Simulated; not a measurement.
**CoPb2TeO6 (R-3): which magnetic order lies lowest**

One table from this session's results is given with a row withheld; the runs are named, their logs left out.

Computed with an electronic-structure code (DFT PBE, scalar-relativistic, plane waves, PAW, unless a step's input says otherwise).

## The structure to begin with

The structure is trigonal, space group R-3 (No. 148). The conventional cell has a = 5.759 Å, b = 5.759 Å, c = 13.898 Å, α = 90.00°, β = 90.00°, γ = 120.00°. Around Co (site symmetry -3) lie 6 O at 2.12 Å. Te (site symmetry -3) has 6 O at 1.98 Å as nearest neighbours. Around Pb (site symmetry 3) lie 9 O at 2.57 to 2.90 Å. O (site symmetry 1) is surrounded by 1 Te at 1.98 Å and 1 Co at 2.12 Å and 3 Pb at 2.57 to 2.90 Å and 4 O at 2.79 to 2.82 Å.

As a file:

```
CELL_PARAMETERS angstrom
2.87958 1.66253 4.63274
-2.87958 1.66253 4.63274
0.00000 -3.32506 4.63274
ATOMIC_POSITIONS crystal
Co 0.00000 0.00000 0.00000
Te 0.50000 0.50000 0.50000
Pb 0.25102 0.25102 0.25102
Pb 0.74898 0.74898 0.74898
O 0.68732 0.79549 0.26132
O 0.26132 0.68732 0.79549
O 0.79549 0.26132 0.68732
O 0.31268 0.20451 0.73868
O 0.73868 0.31268 0.20451
O 0.20451 0.73868 0.31268
```

This cell comes from an earlier session at PBE: 13.307 Å³/atom at 0.02 GPa, on a 6×6×6 mesh.

Set-up of the first run:

The input, input.yaml:

```yaml
crystal:
  lattice:
    - [0.0, 3.3250556479, 9.2654855502]
    - [-2.87958266, -1.6625278239, 9.2654855502]
    - [2.87958266, -1.6625278239, 9.2654855502]
  atoms:
    - { symbol: Co, position: [0.5, -0.5, 0.5], spin: 3.0 }
    - { symbol: Te, position: [0.25, 0.25, 0.25] }
    - { symbol: Pb, position: [0.1255102581, 0.1255102581, 0.1255102581] }
    - { symbol: Pb, position: [0.3744897419, 0.3744897419, 0.3744897419] }
    - { symbol: O, position: [0.610741199, 0.1847491209, 0.0765740978] }
    - { symbol: O, position: [0.0765740978, 0.610741199, 0.1847491209] }
    - { symbol: O, position: [0.1847491209, 0.0765740978, 0.610741199] }
    - { symbol: O, position: [-0.110741199, 0.3152508791, 0.4234259022] }
    - { symbol: O, position: [0.4234259022, -0.110741199, 0.3152508791] }
    - { symbol: O, position: [0.3152508791, 0.4234259022, -0.110741199] }
    - { symbol: Co, position: [1.0, 0.0, 1.0], spin: 3.0 }
    - { symbol: Te, position: [0.75, 0.75, 0.75] }
    - { symbol: Pb, position: [0.6255102581, 0.6255102581, 0.6255102581] }
    - { symbol: Pb, position: [0.8744897419, 0.8744897419, 0.8744897419] }
    - { symbol: O, position: [1.110741199, 0.6847491209, 0.5765740978] }
    - { symbol: O, position: [0.5765740978, 1.110741199, 0.6847491209] }
    - { symbol: O, position: [0.6847491209, 0.5765740978, 1.110741199] }
    - { symbol: O, position: [0.389258801, 0.8152508791, 0.9234259022] }
    - { symbol: O, position: [0.9234259022, 0.389258801, 0.8152508791] }
    - { symbol: O, position: [0.8152508791, 0.9234259022, 0.389258801] }
basis:
  ecutwfc: 420
  ecutrho_ratio: 4
kpoints:
  mp_grid: { grid: [4, 4, 4] }
hamiltonian:
  xc: pbe
scf:
  occupations: { method: gaussian, width: 0.05 }
  lower_state_search: "off"
output:
  forces: true
  stress: true
  eigenvalues: true
  populations: true
magnetization:
  spin_polarized: true
```

Run with:

```
$ dft run input.yaml --threads 4 --pin off --max-ram 10240MiB --backend cpu --events-out ev --progress --plain --runs-dir out
```

Among the steps run: Ferromagnetic, larger cell; Antiferromagnetic, propagation vector (0, 0, 3/2); Antiferromagnetic, propagation vector (-1/2, 0, 1); Antiferromagnetic, propagation vector (0, -1/2, 1/2); No spin polarisation.

One of the session's tables, all rows but one given; the rest of the session is left out.

```
                                               order  above the lowest (meV/atom)  largest moment (μB)  pressure (GPa)  gap on the mesh (eV)
                                       ferromagnetic                          1.5                 2.48             0.0                  0.43
   antiferromagnetic, propagation vector (0, 0, 3/2)                            ?                    ?               ?                     ?
  antiferromagnetic, propagation vector (-1/2, 0, 1)                          0.0                 2.43            -0.2                  0.52
antiferromagnetic, propagation vector (0, -1/2, 1/2)                          1.1                 2.44            -0.1                  0.52
                                no spin polarisation                         84.0                 0.00            -2.3                  0.00
```

Q: Estimate the row for antiferromagnetic, propagation vector (0, 0, 3/2) from the others.

The run gave: above the lowest (meV/atom): 0.0; largest moment (μB): 2.44; pressure (GPa): -0.1; gap on the mesh (eV): 0.49.

The first row is the run of the earlier session that started with parallel moments (-3931.8239 eV/atom).

Caveats from the session: Only these orders were tried, at zero temperature; the one found in experiment may not be among them.

Wall-clock times with 10 to 20 atoms in the input, where recorded: PBE single point (7 runs), 5.6 s to 2.7 min each; PBE cell relaxation (2 runs), 3.9 to 7.1 min each. They ran on 4 threads of Arm Neoverse N1 or Intel Xeon Platinum 8259CL (Skylake/Cascade Lake). Each time covers all that its run computed. The hosts were shared, and the program was a development build.
